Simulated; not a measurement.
**InNiO3: one geometry, two states**

An SCF can end in more than one state. Here InNiO3, a structure type of another compound, with these elements put in, is run from each state found earlier: which lies lowest, and what else changes?

All numbers below are computed with an electronic-structure code (DFT, PBE, with U_eff = 6.49 eV on Ni d, plane waves, PAW).

## 1. Geometry

Symmetry: P6_3/mmc, No. 194, hexagonal system. The conventional cell has a = 3.222 Å, b = 3.222 Å, c = 11.719 Å, α = 90.00°, β = 90.00°, γ = 120.00°. O (site symmetry 3m) is surrounded by 1 Ni at 1.92 Å and 3 In at 2.12 Å. O (site symmetry -6m2) has 3 Ni at 1.86 Å as nearest neighbours. Ni (site symmetry -6m2) has 5 O at 1.86 to 1.92 Å as nearest neighbours. In (site symmetry -3m) has 6 O at 2.12 Å as nearest neighbours.

In its conventional cell, by symmetry (the run takes the cell typed in the input):

```cif
data_structure
_symmetry_space_group_name_H-M 'P6_3/mmc'
_symmetry_Int_Tables_number 194
_cell_length_a 3.2220
_cell_length_b 3.2220
_cell_length_c 11.7190
_cell_angle_alpha 90.000
_cell_angle_beta 90.000
_cell_angle_gamma 120.000
_cell_volume 105.36
loop_
_atom_site_label
_atom_site_type_symbol
_atom_site_symmetry_multiplicity
_atom_site_Wyckoff_symbol
_atom_site_fract_x
_atom_site_fract_y
_atom_site_fract_z
_atom_site_occupancy
O1 O 4 f 0.33333 0.66667 0.58610 1
O2 O 2 b 0.00000 0.00000 0.75000 1
Ni1 Ni 2 d 0.33333 0.66667 0.75000 1
In1 In 2 a 0.00000 0.00000 0.50000 1
```

The states: A, Ni13 up, Ni14 down, Ni15 up, Ni16 down (collinear spin); B, Ni13 up, Ni14 up, Ni15 up, Ni16 up (collinear spin). Each run reads its own saved solution as saved_state.

## 2. State A: the run

File input.yaml:

```yaml
crystal:
  lattice:
    - [1.61100804, 2.79034263, 0.0]
    - [-1.61100804, 2.79034263, 0.0]
    - [0.0, 0.0, 23.43796916]
  atoms:
    - { symbol: O, position: [0.3333, 0.3334, 0.04305] }
    - { symbol: O, position: [0.3333, 0.3334, 0.54305] }
    - { symbol: O, position: [0.6666, 0.6667, 0.29305] }
    - { symbol: O, position: [0.6666, 0.6667, 0.79305] }
    - { symbol: O, position: [0.3333, 0.3334, 0.20695] }
    - { symbol: O, position: [0.3333, 0.3334, 0.70695] }
    - { symbol: O, position: [0.6667, 0.6667, 0.45695] }
    - { symbol: O, position: [0.6667, 0.6667, 0.95695] }
    - { symbol: O, position: [0.0, 0.0, 0.125] }
    - { symbol: O, position: [0.0, 0.0, 0.625] }
    - { symbol: O, position: [0.0, 0.0, 0.375] }
    - { symbol: O, position: [0.0, 0.0, 0.875] }
    - { symbol: Ni, position: [0.3333, 0.3334, 0.125], spin: 1.4 }
    - { symbol: Ni, position: [0.3333, 0.3334, 0.625], spin: -1.4 }
    - { symbol: Ni, position: [0.6666, 0.6667, 0.375], spin: 1.4 }
    - { symbol: Ni, position: [0.6666, 0.6667, 0.875], spin: -1.4 }
    - { symbol: In, position: [0.0, 0.0, 0.0] }
    - { symbol: In, position: [0.0, 0.0, 0.5] }
    - { symbol: In, position: [0.0, 0.0, 0.25] }
    - { symbol: In, position: [0.0, 0.0, 0.75] }
  symmetry: { detect: false, time_reversal: true }
kpoints:
  mp_grid: { grid: [6, 6, 1], shift: [0.0, 0.0, 0.5] }
magnetization:
  spin_polarized: true
scf:
  occupations: { method: gaussian, width: 0.0475 }
  lower_state_search: "off"
  max_iter: 200
hamiltonian:
  pseudopotentials: { kind: paw }
  xc: pbe
  hubbard:
    projectors: all-electron-ortho-atomic
    sites: [{ species: Ni, l: d, u_eff: 6.49 }]
basis:
  ecutwfc: 420
  fft_grid_basis: typed
output:
  forces: true
  stress: true
  eigenvalues: true
  bader: true
  populations: true
  elf: true
  write_potential: true
  volumetric_format: npy
  dos:
    e_range: [-12, 8]
    de: 0.05
    projected: { site_lists: { In: [In], Ni: [Ni], O: [O] } }
checkpoint:
  read: saved_state
```

## 4. Run from state B

Edit input.yaml of step 2 so:

```diff
@@ -19,5 +19,5 @@
     - { symbol: Ni, position: [0.3333, 0.3334, 0.125], spin: 1.4 }
-    - { symbol: Ni, position: [0.3333, 0.3334, 0.625], spin: -1.4 }
+    - { symbol: Ni, position: [0.3333, 0.3334, 0.625], spin: 1.4 }
     - { symbol: Ni, position: [0.6666, 0.6667, 0.375], spin: 1.4 }
-    - { symbol: Ni, position: [0.6666, 0.6667, 0.875], spin: -1.4 }
+    - { symbol: Ni, position: [0.6666, 0.6667, 0.875], spin: 1.4 }
     - { symbol: In, position: [0.0, 0.0, 0.0] }
```

(Steps that only read results are left out.)

What does the calculation give? Wanted: for each run, free energy; largest site moment; size of the net moment; gap; pressure; largest force.

**Answer**, as computed:

```csv
state,free energy (meV/atom),largest site moment (μB),size of the net moment (μB/cell),gap (eV),pressure (GPa),largest force (eV/Å),SCF cycles
A,2.2,1.44,0.00,metal,26.9,0.87,24
B,0.0,1.45,4.67,metal,27.0,0.85,13
```

**Reading.** State B lies lowest, 2.2 meV per atom under state A. Every run converged, so convergence alone does not show that a state is the lowest.

Limits of this run: the k mesh is coarse if the cell is a metal.

Time and hardware: of two timed runs behind this (inputs of 20 atoms), the shorter took 58 s of wall time and the longer 67 s, on 4 threads (processor not recorded). The program was a development build.
